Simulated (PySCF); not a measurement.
# Cm(NH2)3: how settings move a single point

Aim: repeat the single point on relaxed Cm(NH2)3 with altered settings, some of them bad on purpose. It is a constructed species; whether it can be made isn't addressed.

The runs use PySCF 2.14.0; PBE0, Cm Stuttgart RSC 1997 with ECP60, N def2-SVP, H def2-SVP; scalar-relativistic core potentials, no spin–orbit coupling.

6 further runs of the same task are left out: 2 for a known fault of the program, 4 that didn't finish.

### 1 Where the work starts

10 atoms, charge 0, spin multiplicity 8.

Bond lengths: Cm1–N2 2.246 Å, Cm1–N5 2.246 Å, Cm1–N8 2.246 Å, N2–H3 1.020 Å, N2–H4 1.020 Å, N5–H6 1.020 Å, N5–H7 1.020 Å, N8–H9 1.020 Å, N8–H10 1.020 Å. Angles: N2–Cm1–N5 120.0°, N2–Cm1–N8 120.0°, N5–Cm1–N8 120.0°, Cm1–N2–H3 127.5°, Cm1–N2–H4 127.5°, H3–N2–H4 105.1°, Cm1–N5–H6 127.5°, Cm1–N5–H7 127.5°, H6–N5–H7 105.1°, Cm1–N8–H9 127.5°, Cm1–N8–H10 127.5°, H9–N8–H10 105.1°.

As a file:

```xyz
10
charge 0, multiplicity 8
Cm    0.0000    0.0000    0.0000
N     2.2456    0.0000    0.0000
H     2.8663    0.0000    0.8098
H     2.8663    0.0000   -0.8098
N    -1.1228    1.9448    0.0000
H    -1.4331    2.4823    0.8098
H    -1.4331    2.4823   -0.8098
N    -1.1228   -1.9448    0.0000
H    -1.4332   -2.4823    0.8098
H    -1.4332   -2.4823   -0.8098
```

Formal oxidation states: Cm +3. An earlier session relaxed this geometry at PBE0, Cm Stuttgart RSC 1997 with ECP60, N def2-SVP, H def2-SVP (octet, point group D3h). Its vibrations showed it to be a saddle point, relaxed within its symmetry.

The sound run used a (50, 194) grid (finer on f atoms), a threshold of 1e-8 and at most 55 cycles, and ended at -806.626287 Eh.

### 2 Try 1

run.py (the lines that set the calculation)

```python
mol = gto.M(atom='''
Cm     0.00000     0.00000     0.00000
N      2.24564    -0.00001     0.00000
H      2.86630    -0.00002     0.80983
H      2.86630    -0.00002    -0.80983
N     -1.12281     1.94479     0.00000
H     -1.43314     2.48230     0.80983
H     -1.43314     2.48230    -0.80983
N     -1.12283    -1.94478     0.00000
H     -1.43316    -2.48228     0.80983
H     -1.43316    -2.48228    -0.80983''',
    basis={'Cm': 'Stuttgart RSC 1997', 'N': 'def2-SVP', 'H': 'def2-SVP'},
    ecp={'Cm': 'Stuttgart RSC 1997'},
    charge=0, spin=7)
mf = dft.UKS(mol, xc='PBE0')
mf.grids.atom_grid = (50, 194)  # f atoms: unpruned, at least (60, 302)
mf = mf.density_fit()  # fitting sets: Cm AutoAux, N def2-universal-JKFIT, H def2-universal-JKFIT
mf.conv_tol = 1e-08; mf.max_cycle = 55
mf.kernel(dm0)  # dm0: smeared density
```

Launch:

```
> OMP_NUM_THREADS=4 python run.py
```

Output:

```text
init E= -806.551426748273
  HOMO = -0.213859308032  LUMO = -0.0712498310457  gap/eV = 3.88060
cycle= 1 E= -806.622820645227  delta_E= -0.0714  |g|= 0.0817  |ddm|= 0.181
  HOMO = -0.183486095293  LUMO = -0.063121239227  gap/eV = 3.27529
cycle= 2 E= -806.616646657329  delta_E= 0.00617  |g|= 0.153  |ddm|= 0.207
  HOMO = -0.197162700975  LUMO = -0.0608273643333  gap/eV = 3.70987
cycle= 3 E= -806.626236021625  delta_E= -0.00959  |g|= 0.0135  |ddm|= 0.184
  HOMO = -0.199072933219  LUMO = -0.0610987475161  gap/eV = 3.75447
cycle= 4 E= -806.626282611389  delta_E= -4.66e-05  |g|= 0.00408  |ddm|= 0.0785
  HOMO = -0.199175663385  LUMO = -0.0607936253197  gap/eV = 3.76557
cycle= 5 E= -806.626286709838  delta_E= -4.1e-06  |g|= 0.000552  |ddm|= 0.0113
  HOMO = -0.199354776166  LUMO = -0.0609046668405  gap/eV = 3.76742
cycle= 6 E= -806.626286948093  delta_E= -2.38e-07  |g|= 0.000288  |ddm|= 0.0017
  HOMO = -0.19936702487  LUMO = -0.0608662245619  gap/eV = 3.76880
cycle= 7 E= -806.626287014237  delta_E= -6.61e-08  |g|= 5.61e-05  |ddm|= 0.000805
  HOMO = -0.199380404951  LUMO = -0.0608644430944  gap/eV = 3.76921
cycle= 8 E= -806.62628702183  delta_E= -7.59e-09  |g|= 1.05e-05  |ddm|= 0.00022
  HOMO = -0.199382687762  LUMO = -0.0608650081846  gap/eV = 3.76926
Extra cycle  E= -806.626287021965  delta_E= -1.34e-10  |g|= 6.7e-06  |ddm|= 3.81e-05
converged SCF energy = -806.626287021965  <S^2> = 15.760783  2S+1 = 8.0026952
```

Run time: 17 s. Hardware: 4 threads of Arm Neoverse N1, shared host.

Changed: the starting guess (smeared density). It converges in 8 cycles, at the sound run's energy within 0.001 eV, with a largest force component of 0.00 eV/Å. The result survives the change.

### 3 Try 2

run.py (the lines that set the calculation)

```python
mol = gto.M(atom='''
Cm     0.00000     0.00000     0.00000
N      2.11091    -0.00001     0.00000
H      2.69432    -0.00001     0.76124
H      2.69432    -0.00001    -0.76124
N     -1.05544     1.82810     0.00000
H     -1.34715     2.33336     0.76124
H     -1.34715     2.33336    -0.76124
N     -1.05546    -1.82809     0.00000
H     -1.34717    -2.33335     0.76124
H     -1.34717    -2.33335    -0.76124''',
    basis={'Cm': 'Stuttgart RSC 1997', 'N': 'def2-SVP', 'H': 'def2-SVP'},
    ecp={'Cm': 'Stuttgart RSC 1997'},
    charge=0, spin=7)
mf = dft.UKS(mol, xc='PBE0')
mf.grids.atom_grid = (50, 194)  # f atoms: unpruned, at least (60, 302)
mf = mf.density_fit()  # fitting sets: Cm AutoAux, N def2-universal-JKFIT, H def2-universal-JKFIT
mf.conv_tol = 1e-08; mf.max_cycle = 55
mf.kernel(dm0)  # dm0: free metal ions and neutral atoms
```

Launch:

```
> OMP_NUM_THREADS=4 python run.py
```

Output:

```text
init E= -816.454891282834
cycle= 1 E= -800.383848551398  delta_E= 16.1  |g|= 3.98  |ddm|= 5.46
cycle= 2 E= -749.030231506297  delta_E= 51.4  |g|= 7.96  |ddm|= 11.6
cycle= 3 E= -802.286534402072  delta_E= -53.3  |g|= 3.78  |ddm|=   14
cycle= 4 E= -803.17225447274  delta_E= -0.886  |g|= 2.99  |ddm|= 6.69
  HOMO = -0.137252676775  LUMO = -0.132248372466  gap/eV = 0.13617
cycle= 5 E= -806.405643491761  delta_E= -3.23  |g|= 0.448  |ddm|= 3.08
  HOMO = -0.102458813345  LUMO = -0.0151620497392  gap/eV = 2.37547
cycle= 6 E= -806.486669743149  delta_E= -0.081  |g|= 0.469  |ddm|= 1.64
  HOMO = -0.187052031719  LUMO = -0.0351212857778  gap/eV = 4.13425
cycle= 7 E= -806.562774108072  delta_E= -0.0761  |g|= 0.225  |ddm|= 1.05
  HOMO = -0.186750885691  LUMO = -0.0464938230992  gap/eV = 3.81659
cycle= 8 E= -806.582577777219  delta_E= -0.0198  |g|= 0.0834  |ddm|= 0.519
  HOMO = -0.190373992603  LUMO = -0.0501220549699  gap/eV = 3.81645
cycle= 9 E= -806.58480125691  delta_E= -0.00222  |g|= 0.0374  |ddm|= 0.114
  HOMO = -0.194098604884  LUMO = -0.0518555631688  gap/eV = 3.87063
cycle= 10 E= -806.585406797116  delta_E= -0.000606  |g|= 0.00369  |ddm|= 0.0456
  HOMO = -0.193106622144  LUMO = -0.0512444124551  gap/eV = 3.86027
cycle= 11 E= -806.58542308789  delta_E= -1.63e-05  |g|= 0.00135  |ddm|= 0.0147
  HOMO = -0.193167058318  LUMO = -0.0513599113743  gap/eV = 3.85877
cycle= 12 E= -806.585424610315  delta_E= -1.52e-06  |g|= 0.000573  |ddm|= 0.0034
  HOMO = -0.193148831373  LUMO = -0.0513557762631  gap/eV = 3.85839
cycle= 13 E= -806.585424759702  delta_E= -1.49e-07  |g|= 0.000144  |ddm|= 0.000958
  HOMO = -0.193127852807  LUMO = -0.0513467738046  gap/eV = 3.85806
cycle= 14 E= -806.585424775817  delta_E= -1.61e-08  |g|= 2.32e-05  |ddm|= 0.000354
  HOMO = -0.193123717166  LUMO = -0.0513459193225  gap/eV = 3.85797
cycle= 15 E= -806.585424776757  delta_E= -9.39e-10  |g|= 7.74e-06  |ddm|= 0.000107
  HOMO = -0.193123662668  LUMO = -0.051347225921  gap/eV = 3.85793
Extra cycle  E= -806.58542477676  delta_E= -3.18e-12  |g|= 1.15e-05  |ddm|= 3.22e-05
converged SCF energy = -806.58542477676  <S^2> = 15.760585  2S+1 = 8.0026457
```

It took 21 s on 4 threads of Arm Neoverse N1, shared host.

Changed: the scale of all coordinates (0.94). It converges in 15 cycles, +1.112 eV from the sound run, with a largest force component of 2.70 eV/Å. The setting is unsound, so these numbers aren't the compound's.

### 4 Results

| run | changed | ending | energy change (eV) | cycles | time | usable |
| --- | --- | --- | --- | --- | --- | --- |
| 1 | the starting guess | converged | 0.000 | 8 | 17 s | yes |
| 2 | the scale of all coordinates | converged | +1.112 | 15 | 21 s | no |

1 of 2 altered runs gives a usable result. 1 ended normally with numbers unfit to quote.
